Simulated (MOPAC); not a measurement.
# PM6 (COSMO dichloromethane) run of C3H6Se (SMILES C1C[Se]C1)

Aim: a structure relaxation of C3H6Se. The job is set up through an ASE script.

Program for the calculation: MOPAC 23.2.5.

7 further runs of the same task are left out: 4 that didn't finish, 3 set aside as unsound or not needed.

**1. The molecule**

The species is C3H6Se (10 atoms), meant as a singlet with charge 0. SMILES: `C1C[Se]C1`. Geometry: a GFN2-xTB relaxation, a rough one for these elements and not checked as a minimum. The run starts from this shape.

Bond lengths: C1–C2 1.532 Å, C2–Se3 1.985 Å, C1–C4 1.531 Å, Se3–C4 1.985 Å, C1–H5 1.090 Å, C1–H6 1.089 Å, C2–H7 1.088 Å, C2–H8 1.088 Å, C4–H9 1.088 Å, C4–H10 1.089 Å. Some angles: C1–C2–Se3 93.8°, C2–C1–C4 100.0°, C2–Se3–C4 72.4°, C1–C4–Se3 93.8°, C1–C2–H7 114.8°, C1–C2–H8 114.8°, Se3–C2–H7 111.4°, Se3–C2–H8 111.4°, C2–C1–H5 112.2°, C2–C1–H6 112.2°.

**2. A geometry optimisation at PM6 (COSMO dichloromethane)**

Contents of calc.py:

```python
from ase.calculators.mopac import MOPAC
from ase.optimize import BFGS
from ase import Atoms

molecule = Atoms(
    ['C', 'C', 'Se', 'C', 'H', 'H', 'H', 'H', 'H', 'H'],
    positions=[
        [-0.476200, 0.392080, -0.346910],
        [-0.310440, -1.129590, -0.284060],
        [1.268270, -1.039760, 0.916130],
        [0.683460, 0.822730, 0.555880],
        [-0.372160, 0.775780, -1.361400],
        [-1.441590, 0.717390, 0.039290],
        [-0.062380, -1.600820, -1.233190],
        [-1.136790, -1.659050, 0.186640],
        [0.384600, 1.326820, 1.472100],
        [1.463220, 1.394430, 0.055510],
    ],
)
pm = MOPAC(label="job", method="PM6", task="1SCF GRADIENTS DAMP=0.2 EPS=8.93 CAMP-KING ITRY=60 PL THREADS=1 AUX(PRECISION=6)", charge=0)
molecule.calc = pm
opt = BFGS(molecule, trajectory="opt.traj")
done = opt.run(fmax=0.05, steps=80)
print("converged:", done)
energy = molecule.get_potential_energy()
print("E =", round(energy, 6), "eV")
print("heat of formation (kcal/mol): %.4f" % (pm.get_final_heat_of_formation() / 0.0433641153))
print("final positions (A):")
for atom in molecule:
    print(f"{atom.symbol:2s} {atom.x:11.6f} {atom.y:11.6f} {atom.z:11.6f}")
```

Command:

```console
export ASE_MOPAC_COMMAND="mopac PREFIX.mop > /dev/null 2>&1"
python calc.py
```

The log of the run:

```text
Step          Energy          fmax
BFGS:    0         0.201462        0.782407
BFGS:    1         0.181177        0.342182
BFGS:    2         0.169308        0.183893
BFGS:    3         0.164580        0.231611
BFGS:    4         0.159107        0.194981
BFGS:    5         0.156658        0.120229
BFGS:    6         0.154829        0.125725
BFGS:    7         0.154027        0.088911
BFGS:    8         0.153623        0.077717
BFGS:    9         0.153290        0.049025
converged: True
E = 0.15329 eV
heat of formation (kcal/mol): 3.5350
final positions (A):
C    -0.449113    0.369684   -0.327096
C    -0.303532   -1.155258   -0.280236
Se    1.265626   -1.037693    0.913296
C     0.704912    0.825215    0.572669
H    -0.374773    0.773367   -1.354079
H    -1.435057    0.715645    0.035064
H    -0.098426   -1.623304   -1.252571
H    -1.164010   -1.681242    0.155137
H     0.392574    1.374099    1.471426
H     1.461789    1.439496    0.066379
```

The calculator wrote job.mop:

```
PM6 1SCF GRADIENTS DAMP=0.2 EPS=8.93 CAMP-KING ITRY=60 PL THREADS=1 AUX(PRECISION=6) DISP RELSCF=0.0001 
Title: ASE calculation

 C  -0.44911274927359873 1 0.3696839946646845 1 -0.3270955727350963 1
 C  -0.30353183521906346 1 -1.1552578833676272 1 -0.2802360340784156 1
 Se 1.2656258617691476 1 -1.0376930121331618 1 0.9132961865065937 1
 C  0.7049123284650071 1 0.8252147856792804 1 0.5726692046376487 1
 H  -0.3747734452683016 1 0.773367273915649 1 -1.3540794253111343 1
 H  -1.4350571102933225 1 0.715644845325094 1 0.03506414350732081 1
 H  -0.09842628120708652 1 -1.623303534651246 1 -1.2525711798554129 1
 H  -1.1640098477177212 1 -1.6812421242329167 1 0.15513701621212048 1
 H  0.3925742543746206 1 1.3740992267095433 1 1.4714263422846958 1
 H  1.4617888139854847 1 1.4394964280073101 1 0.06637932442894039 1
```

Run time: 1.1 s. Hardware: 1 thread of Arm Neoverse V1, shared host.

Steps, from the record of the run:

| step | energy from the first frame kept (eV) | largest force (eV/Å) |
| --- | --- | --- |
| 0 | 0.0000 | 0.7824 |
| 1 | -0.0203 | 0.3422 |
| 2 | -0.0322 | 0.1839 |
| 3 | -0.0369 | 0.2316 |
| 4 | -0.0424 | 0.1950 |
| 5 | -0.0448 | 0.1202 |
| 6 | -0.0466 | 0.1257 |
| 7 | -0.0474 | 0.0889 |
| 8 | -0.0478 | 0.0777 |
| 9 | -0.0482 | 0.0490 |

After the run. Bond lengths: C1–C2 1.533 Å, C2–Se3 1.975 Å, C1–C4 1.533 Å, Se3–C4 1.975 Å, C1–H5 1.106 Å, C1–H6 1.106 Å, C2–H7 1.098 Å, C2–H8 1.098 Å, C4–H9 1.098 Å, C4–H10 1.098 Å. Some angles: C1–C2–Se3 92.0°, C2–C1–C4 101.9°, C2–Se3–C4 74.1°, C1–C4–Se3 92.0°, C1–C2–H7 114.5°, C1–C2–H8 114.5°, Se3–C2–H7 114.3°, Se3–C2–H8 114.3°, C2–C1–H5 112.7°, C2–C1–H6 112.7°.

**3. Outcome**

At PM6 (COSMO dichloromethane):

| quantity | value |
| --- | --- |
| total energy at the end | -21.69496 Eh |
| dipole moment | 2.13 D |
| HOMO energy | -8.64 eV |
| LUMO energy | 0.23 eV |
| HOMO–LUMO gap | 8.87 eV |
| heat of formation | 3.5 kcal/mol |

**Reading.** At the final geometry: Bond lengths: C1–C2 1.533 Å, C2–Se3 1.975 Å, C1–C4 1.533 Å, Se3–C4 1.975 Å, C1–H5 1.106 Å, C1–H6 1.106 Å, C2–H7 1.098 Å, C2–H8 1.098 Å, C4–H9 1.098 Å, C4–H10 1.098 Å. Some angles: C1–C2–Se3 92.0°, C2–C1–C4 101.9°, C2–Se3–C4 74.1°, C1–C4–Se3 92.0°, C1–C2–H7 114.5°, C1–C2–H8 114.5°, Se3–C2–H7 114.3°, Se3–C2–H8 114.3°, C2–C1–H5 112.7°, C2–C1–H6 112.7°. The optimisation took 9 steps and changed the energy by -0.048 eV.
